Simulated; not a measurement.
# Cl on a two-dimensional sheet of GaAs of the honeycomb type: a line through a two-coordinate scan

How does the energy of Cl on a two-dimensional sheet of GaAs of the honeycomb type (2 atoms of substrate and one adsorbate in a 1 × 1 cell) vary with position of Cl3 along the first surface vector, from above Ga1, at position of Cl3 along the second surface vector, from above Ga1 = 0.222?

Method: DFT PBE+D3(BJ), scalar-relativistic, plane waves, PAW.

6 further runs of the same task are left out: 6 set aside as unsound or not needed.

### 1 Starting point

The structure is triclinic, space group P1 (No. 1). The conventional cell has a = 4.024 Å, b = 4.024 Å, c = 17.588 Å, α = 90.00°, β = 90.00°, γ = 120.00°. Ga (site symmetry 1) has 1 Cl at 2.37 Å and 3 As at 2.40 Å as nearest neighbours. As (site symmetry 1) has 3 Ga at 2.40 Å as nearest neighbours. Cl (site symmetry 1) is surrounded by 1 Ga at 2.37 Å.

Coordinates:

```
Ga As Cl
1.0
     4.02415    0.00000    0.00000
    -2.01208    3.48502    0.00000
     0.00000    0.00000   17.58760
Ga As Cl
1 1 1
Direct
  0.33333 0.66667 0.26084
  0.66667 0.33333 0.22743
  0.33333 0.88889 0.38593
```

This is the geometry of the first run shown, built on a cell relaxed beforehand with the same method.

### 2 The scan

Atoms count from 1 in the order of the input.

Cl is moved over the surface cell at a fixed height above a rigid substrate; the origin of the map has the adsorbate above Ga1; the height is held at 2.20 Å.

- position of Cl3 along the first surface vector, from above Ga1: 9 values from 0.000 to 0.889, periodic
- position of Cl3 along the second surface vector, from above Ga1: 9 values from 0.000 to 0.889, periodic

Nothing else is relaxed. Points are written as (first, second).

The two vectors of the plane (Å): (4.024, 0.000, 0.000); (-2.012, 3.485, 0.000).

### 3 The run at (0/9, 2/9) of the map's two axes

A dipole layer in the vacuum cancels the field that periodic copies would set up if the slab's two faces differ.

File input.yaml:

```yaml
crystal:
  lattice:
    - [4.0241507487, 0.0, 0.0]
    - [-2.0120753743, 3.485016777, 0.0]
    - [0.0, 0.0, 17.5876032423]
  atoms:
    - { symbol: Ga, position: [0.3333333333, 0.6666666667, 0.2608430028] }
    - { symbol: As, position: [0.6666666667, 0.3333333333, 0.2274329222] }
    - { symbol: Cl, position: [0.3333333333, 0.8888888889, 0.38593111], spin: 1.0 }
basis:
  ecutwfc: 420
kpoints:
  mp_grid: { grid: [9, 9, 1] }
hamiltonian:
  xc: pbe
  pseudopotentials: { kind: paw, paw: { folder: soft_1 } }
  dispersion: d3bj
scf:
  occupations: { method: gaussian, width: 0.05 }
output:
  forces: true
  eigenvalues: true
  populations: true
magnetization:
  spin_polarized: true
efield:
  axis: 3
  dipole_correction: true
  ramp_width: 0.04
```

Command:

```sh
> dft run input.yaml --threads 1 --pin off --max-ram 3072MiB --backend cpu --events-out ev --progress --plain --runs-dir out
```

The log of the run (excerpt; [...] marks lines left out):

```text
Warning: RAYON_NUM_THREADS=1 ignored (pool sized by the plan → 1); use --threads N
[...]
Pseudopotentials: kind: paw
Pseudopotential: Ga, paw, valence charge 13, recommended cutoff 420 eV (normal), <dir>
Pseudopotential: As, paw, valence charge 15, recommended cutoff 420 eV (normal), <dir>
Pseudopotential: Cl, paw, valence charge 7, recommended cutoff 420 eV (normal), <dir>
Functional definition: PBE
[...]
Crystal: 3 atoms, lattice volume = 246.653 Å³
Basis set: ecut = 420 eV, 4883 PW (Γ), exchange–correlation on 54×54×240 points (8 copies of the dense FFT grid, shifted against one another)
Bands: 22, of which v1, the nominal top of the filled ones, is band 18 counted from 1 (17 counted from 0)
Symmetry: 1 space group operations
k-points: 41 of 81 (time reversal used)
[...]
Starting moments: Σ|m| = 1 μB on 1 of 3 sites
[...]
SCF iter   1: F=—  HF=-9719.730826 eV  |F-HF|=—  |Δ(HF+E_count)|=         —  Δρ=1.70e-2 (↑9.42e-3 ↓1.70e-2)  dr2=1.96e0  dr2_m=2.05e-1  M=0.256 μB ∫|m|=0.308 μB  β_m=0.30  ethr=3.10e-3  p=0.000 e·Å  D=4.08e-7 V/Å  ΔV_dip=-0.00 eV  dr2_dipole=3.78e-1  V_vac-E_F(+/−)=6.53/6.53 eV  ⟨swp⟩=7.3 [...]
spin=Collinear: LDOS preconditioning applied to the charge; magnetization (m = ρ↑ − ρ↓) channel mixes plain (no charge-response kernel on spin).
[...]
density mixer auto → msr1: a metal under ldos (density of states about μ 0.62 of a free-electron gas's, 40 screened modes)
[...]
SCF iter  18: F=-9719.595772 eV  HF=-9719.595772 eV  |F-HF|=1.75e-9  |Δ(HF+E_count)|=  5.55e-10  Δρ=6.48e-7 (↑5.68e-7 ↓6.48e-7)  dr2=2.75e-9  dr2_m=2.33e-10  M=1.000 μB ∫|m|=1.046 μB  ethr=1.10e-10  p=-0.177 e·Å  D=-1.30e-1 V/Å  ΔV_dip=2.28 eV  dr2_dipole=8.28e-11  [...]
SCF converged after 18 iterations
Magnetization: 1.0000 μB (18.0000 up, 17.0000 down)
Absolute magnetization: 1.0436 μB (∫|ρ↑−ρ↓|, with the PAW one-centre terms)
Spin contamination: 0.0028 ħ² per cell (⟨S²⟩ above its minimum at these occupations)
Per-site moments (μB) at R_I (Å): [(0.008982939678319606, 0.9796065854340434), (0.29029281012635305, 0.9885558255471409), (0.2147837278905091, 0.9796065854340434)]
Free energy (F): -9719.595772 eV
[...]
E sigma→0 (E₀):  -9719.595772 eV
Entropy (-TS):   -0.000000 eV (-0.000 meV/atom)
Fermi energy:    -2.871722 eV
Dipole field:    D = -0.129511 V/Å  (p = -0.176535 e·Å, saw-weighted, corrected)
Work function:   Φ+ = 7.2360 eV   Φ− = 4.9582 eV
Levels:          The Fermi level and band energies are counted from a zero that moves with the ramp; work functions are not
[...]
--- Forces (eV/Å), atoms counted from 1 ---
  atom   1  Ga    -0.25067398     0.17571780     1.53012394
  atom   2  As    -0.02815147     0.10882188    -0.44605400
  atom   3  Cl     0.27882697    -0.28453389    -1.08408242
[...]
--- Band table (eV; the first three rows and the last of 82) ---
[... band rows left out ...]
[...]
--- Löwdin populations: 3 sites ---
  site symbol       q [e]    m [muB]
     0     Ga     12.7439    -0.0136
     1     As     14.9714     0.7167
     2     Cl      7.1846     0.2930
  spilling = 0.002857 (of n_electrons = 35.000000)
```

Run time: 84 s. Hardware: 1 thread of Arm Neoverse V2, shared host; peak memory 0.64 GiB.

Read from this run: gap on the mesh 0.31 eV (a mesh can miss band crossings, so it may be none); dipole along +c -0.177 e·Å per cell.

### 4 Grid point (1/9, 2/9) of the map's two axes

input.yaml, as its differences from that of step 3:

```diff
@@ -8,3 +8,3 @@
     - { symbol: As, position: [0.6666666667, 0.3333333333, 0.2274329222] }
-    - { symbol: Cl, position: [0.3333333333, 0.8888888889, 0.38593111], spin: 1.0 }
+    - { symbol: Cl, position: [0.4444444444, 0.8888888889, 0.38593111], spin: 1.0 }
 basis:
```

Command:

```sh
> dft run input.yaml --threads 1 --pin off --max-ram 3072MiB --backend cpu --events-out ev --progress --plain --runs-dir out
```

The log of the run (excerpt; [...] marks lines left out):

```text
Warning: RAYON_NUM_THREADS=1 ignored (pool sized by the plan → 1); use --threads N
[...]
[... 5 set-up lines as earlier in the session ...]
[...]
Crystal: 3 atoms, lattice volume = 246.653 Å³
Basis set: ecut = 420 eV, 4883 PW (Γ), exchange–correlation on 54×54×240 points (8 copies of the dense FFT grid, shifted against one another)
Bands: 22, of which v1, the nominal top of the filled ones, is band 18 counted from 1 (17 counted from 0)
Symmetry: 2 space group operations
k-points: 25 of 81 (time reversal used)
[...]
Starting moments: Σ|m| = 1 μB on 1 of 3 sites
[...]
Per-site moments (μB) at R_I (Å): [(0.008565205982813759, 0.9620867212085978), (0.29364572668554634, 0.9885558255471409), (0.20371926360805456, 0.9620867212085978)]
Free energy (F): -9719.656756 eV
[...]
E sigma→0 (E₀):  -9719.656756 eV
Entropy (-TS):   -0.000000 eV (-0.000 meV/atom)
Fermi energy:    -2.827027 eV
Dipole field:    D = -0.123964 V/Å  (p = -0.168974 e·Å, saw-weighted, corrected)
Work function:   Φ+ = 7.1377 eV   Φ− = 4.9575 eV
Levels:          The Fermi level and band energies are counted from a zero that moves with the ramp; work functions are not
[...]
--- Forces (eV/Å), atoms counted from 1 ---
  atom   1  Ga     0.00000000     0.11626768     1.41555138
  atom   2  As     0.00000000     0.13962599    -0.48084233
  atom   3  Cl    -0.00000000    -0.25589264    -0.93474038
[...]
--- Band table (eV; the first three rows and the last of 50) ---
[... band rows left out ...]
[...]
--- Löwdin populations: 3 sites ---
  site symbol       q [e]    m [muB]
     0     Ga     12.7425    -0.0122
     1     As     14.9763     0.7251
     2     Cl      7.1798     0.2830
  spilling = 0.002898 (of n_electrons = 35.000000)
```

Wall time 52 s (1 thread of Arm Neoverse V2, shared host); peak memory 0.54 GiB.

This gives gap on the mesh 0.32 eV (a mesh can miss band crossings, so it may be none); dipole along +c -0.169 e·Å per cell.

### 5 Point (4/9, 2/9) of the map's two axes

input.yaml, as its differences from that of step 4:

```diff
@@ -8,3 +8,3 @@
     - { symbol: As, position: [0.6666666667, 0.3333333333, 0.2274329222] }
-    - { symbol: Cl, position: [0.4444444444, 0.8888888889, 0.38593111], spin: 1.0 }
+    - { symbol: Cl, position: [0.7777777778, 0.8888888889, 0.38593111], spin: 1.0 }
 basis:
```

Command:

```sh
> dft run input.yaml --threads 1 --pin off --max-ram 3072MiB --backend cpu --events-out ev --progress --plain --runs-dir out
```

The log of the run (excerpt; [...] marks lines left out):

```text
Warning: RAYON_NUM_THREADS=1 ignored (pool sized by the plan → 1); use --threads N
[...]
[... 5 set-up lines as earlier in the session ...]
[...]
Crystal: 3 atoms, lattice volume = 246.653 Å³
Basis set: ecut = 420 eV, 4883 PW (Γ), exchange–correlation on 54×54×240 points (8 copies of the dense FFT grid, shifted against one another)
Bands: 22, of which v1, the nominal top of the filled ones, is band 18 counted from 1 (17 counted from 0)
[... 1 set-up line as earlier in the session ...]
k-points: 25 of 81 (time reversal used)
[...]
Starting moments: Σ|m| = 1 μB on 1 of 3 sites
[...]
Per-site moments (μB) at R_I (Å): [(0.006871236037255253, 0.9885558255593851), (0.26061705385044087, 0.9885558255593851), (0.3095757103089391, 1.109853453041624)]
Free energy (F): -9719.151148 eV
[...]
E sigma→0 (E₀):  -9719.150785 eV
Entropy (-TS):   -0.000726 eV (-0.242 meV/atom)
Fermi energy:    -3.013193 eV
Dipole field:    D = -0.155866 V/Å  (p = -0.212460 e·Å, saw-weighted, corrected)
Work function:   Φ+ = 7.6353 eV   Φ− = 4.8940 eV
Levels:          The Fermi level and band energies are counted from a zero that moves with the ramp; work functions are not
[...]
--- Forces (eV/Å), atoms counted from 1 ---
  atom   1  Ga     0.54470002     0.31448270     1.52282476
  atom   2  As    -0.00240193    -0.00138675    -0.23488033
  atom   3  Cl    -0.54229836    -0.31309610    -1.28797228
[...]
--- Band table (eV; the first three rows and the last of 50) ---
[... band rows left out ...]
[...]
--- Löwdin populations: 3 sites ---
  site symbol       q [e]    m [muB]
     0     Ga     12.7484    -0.0273
     1     As     14.9521     0.6442
     2     Cl      7.2072     0.3802
  spilling = 0.002634 (of n_electrons = 35.000000)
```

It took 49 s on 1 thread of Arm Neoverse V2, shared host; peak memory 0.54 GiB.

From the log: work function 7.64 eV (top face), 4.89 eV (bottom face); dipole along +c -0.212 e·Å per cell.

### 6 The run at (6/9, 2/9) of the map's two axes

input.yaml, as its differences from that of step 5:

```diff
@@ -8,3 +8,3 @@
     - { symbol: As, position: [0.6666666667, 0.3333333333, 0.2274329222] }
-    - { symbol: Cl, position: [0.7777777778, 0.8888888889, 0.38593111], spin: 1.0 }
+    - { symbol: Cl, position: [1.0, 0.8888888889, 0.38593111], spin: 1.0 }
 basis:
```

Command:

```sh
> dft run input.yaml --threads 1 --pin off --max-ram 3072MiB --backend cpu --events-out ev --progress --plain --runs-dir out
```

The log of the run (excerpt; [...] marks lines left out):

```text
Warning: RAYON_NUM_THREADS=1 ignored (pool sized by the plan → 1); use --threads N
[...]
[... 5 set-up lines as earlier in the session ...]
[...]
Crystal: 3 atoms, lattice volume = 246.653 Å³
Basis set: ecut = 420 eV, 4883 PW (Γ), exchange–correlation on 54×54×240 points (8 copies of the dense FFT grid, shifted against one another)
Bands: 22, of which v1, the nominal top of the filled ones, is band 18 counted from 1 (17 counted from 0)
[... 1 set-up line as earlier in the session ...]
k-points: 41 of 81 (time reversal used)
[...]
Starting moments: Σ|m| = 1 μB on 1 of 3 sites
[...]
Per-site moments (μB) at R_I (Å): [(0.007112239971496172, 0.9885558255471409), (0.24040450429658383, 0.9885558255471409), (0.37417473075592267, 1.212395194952358)]
Free energy (F): -9718.971464 eV
[...]
E sigma→0 (E₀):  -9718.971434 eV
Entropy (-TS):   -0.000060 eV (-0.020 meV/atom)
Fermi energy:    -3.131292 eV
Dipole field:    D = -0.160709 V/Å  (p = -0.219060 e·Å, saw-weighted, corrected)
Work function:   Φ+ = 7.8066 eV   Φ− = 4.9801 eV
Levels:          The Fermi level and band energies are counted from a zero that moves with the ramp; work functions are not
[...]
--- Forces (eV/Å), atoms counted from 1 ---
  atom   1  Ga    -0.22695188     0.26648931     1.30152371
  atom   2  As     0.00244766     0.00382571    -0.13117902
  atom   3  Cl     0.22450343    -0.27031985    -1.17036678
[...]
--- Band table (eV; the first three rows and the last of 82) ---
[... band rows left out ...]
[...]
--- Löwdin populations: 3 sites ---
  site symbol       q [e]    m [muB]
     0     Ga     12.7459    -0.0301
     1     As     14.9533     0.5928
     2     Cl      7.2118     0.4345
  spilling = 0.002543 (of n_electrons = 35.000000)
```

It took 88 s on 1 thread of Arm Neoverse V2, shared host; peak memory 0.64 GiB.

This gives gap on the mesh 0.15 eV (a mesh can miss band crossings, so it may be none); dipole along +c -0.219 e·Å per cell.

### 7 Point (8/9, 2/9) of the map's two axes

input.yaml, as its differences from that of step 6:

```diff
@@ -8,3 +8,3 @@
     - { symbol: As, position: [0.6666666667, 0.3333333333, 0.2274329222] }
-    - { symbol: Cl, position: [1.0, 0.8888888889, 0.38593111], spin: 1.0 }
+    - { symbol: Cl, position: [1.2222222222, 0.8888888889, 0.38593111], spin: 1.0 }
 basis:
```

Command:

```sh
> dft run input.yaml --threads 1 --pin off --max-ram 3072MiB --backend cpu --events-out ev --progress --plain --runs-dir out
```

The log of the run (excerpt; [...] marks lines left out):

```text
Warning: RAYON_NUM_THREADS=1 ignored (pool sized by the plan → 1); use --threads N
[...]
[... 5 set-up lines as earlier in the session ...]
[...]
Crystal: 3 atoms, lattice volume = 246.653 Å³
Basis set: ecut = 420 eV, 4883 PW (Γ), exchange–correlation on 54×54×240 points (8 copies of the dense FFT grid, shifted against one another)
Bands: 22, of which v1, the nominal top of the filled ones, is band 18 counted from 1 (17 counted from 0)
[... 1 set-up line as earlier in the session ...]
k-points: 41 of 81 (time reversal used)
[...]
Starting moments: Σ|m| = 1 μB on 1 of 3 sites
[...]
Per-site moments (μB) at R_I (Å): [(0.008398292989493648, 0.9885558255471409), (0.27965876032288967, 0.9885558255471409), (0.2496124423721386, 1.0303803528448285)]
Free energy (F): -9719.408112 eV
[...]
E sigma→0 (E₀):  -9719.408080 eV
Entropy (-TS):   -0.000063 eV (-0.021 meV/atom)
Fermi energy:    -2.917131 eV
Dipole field:    D = -0.142914 V/Å  (p = -0.194805 e·Å, saw-weighted, corrected)
Work function:   Φ+ = 7.4117 eV   Φ− = 4.8982 eV
Levels:          The Fermi level and band energies are counted from a zero that moves with the ramp; work functions are not
[...]
--- Forces (eV/Å), atoms counted from 1 ---
  atom   1  Ga    -0.51255873     0.26776895     1.64978433
  atom   2  As    -0.02918961     0.04576024    -0.35687090
  atom   3  Cl     0.54175319    -0.31353436    -1.29294593
[...]
--- Band table (eV; the first three rows and the last of 82) ---
[... band rows left out ...]
[...]
--- Löwdin populations: 3 sites ---
  site symbol       q [e]    m [muB]
     0     Ga     12.7469    -0.0191
     1     As     14.9603     0.6906
     2     Cl      7.1963     0.3250
  spilling = 0.002757 (of n_electrons = 35.000000)
```

Wall time 80 s (1 thread of Arm Neoverse V2, shared host); peak memory 0.64 GiB.

This gives gap on the mesh 0.14 eV (a mesh can miss band crossings, so it may be none); dipole along +c -0.195 e·Å per cell.

### 8 The line in numbers

```
position of Cl3 along the first surface vector, from above Ga1  step  energy (eV)  slope (eV per unit fraction)  band gap on the k-mesh (eV)  dipole moment (e·Å)
                                                         0.000     3         0.06                         −1.12                         0.31               −0.176
                                                         0.111     4         0.00                          0.00                         0.32               −0.169
                                                         0.222     –         0.06                          1.12                         0.31               −0.176
                                                         0.333     –         0.25                          2.18                         0.14               −0.195
                                                         0.444     5         0.51                          2.18                         0.00               −0.212
                                                         0.556     –         0.69                          0.90                         0.15               −0.219
                                                         0.667     6         0.69                         −0.90                         0.15               −0.219
                                                         0.778     –         0.51                         −2.18                         0.00               −0.212
                                                         0.889     7         0.25                         −2.18                         0.14               −0.195
```

Energies count from the lowest point of the line. Rows without a step come from runs not printed here or follow by symmetry. Slopes come from the forces (and the stress, where the cell changes), not from differences of energies.

In words: The lowest point of the line is at 0.111. A fit to energies and slopes at the lowest point and its two neighbours puts the minimum at 0.1111, with a curvature of about 9.7 eV per (unit fraction)². The highest point computed, at 0.556, lies 0.69 eV above the lowest. The gap on the mesh reads zero on part of the line; semilocal functionals close small gaps early. This is one cut through a surface in two coordinates; the map's lowest point lies off it. The host is rigid and the atom is kept to this plane, so wells and barriers of the map are not those of diffusion. The gap on the mesh closes on part of the grid.
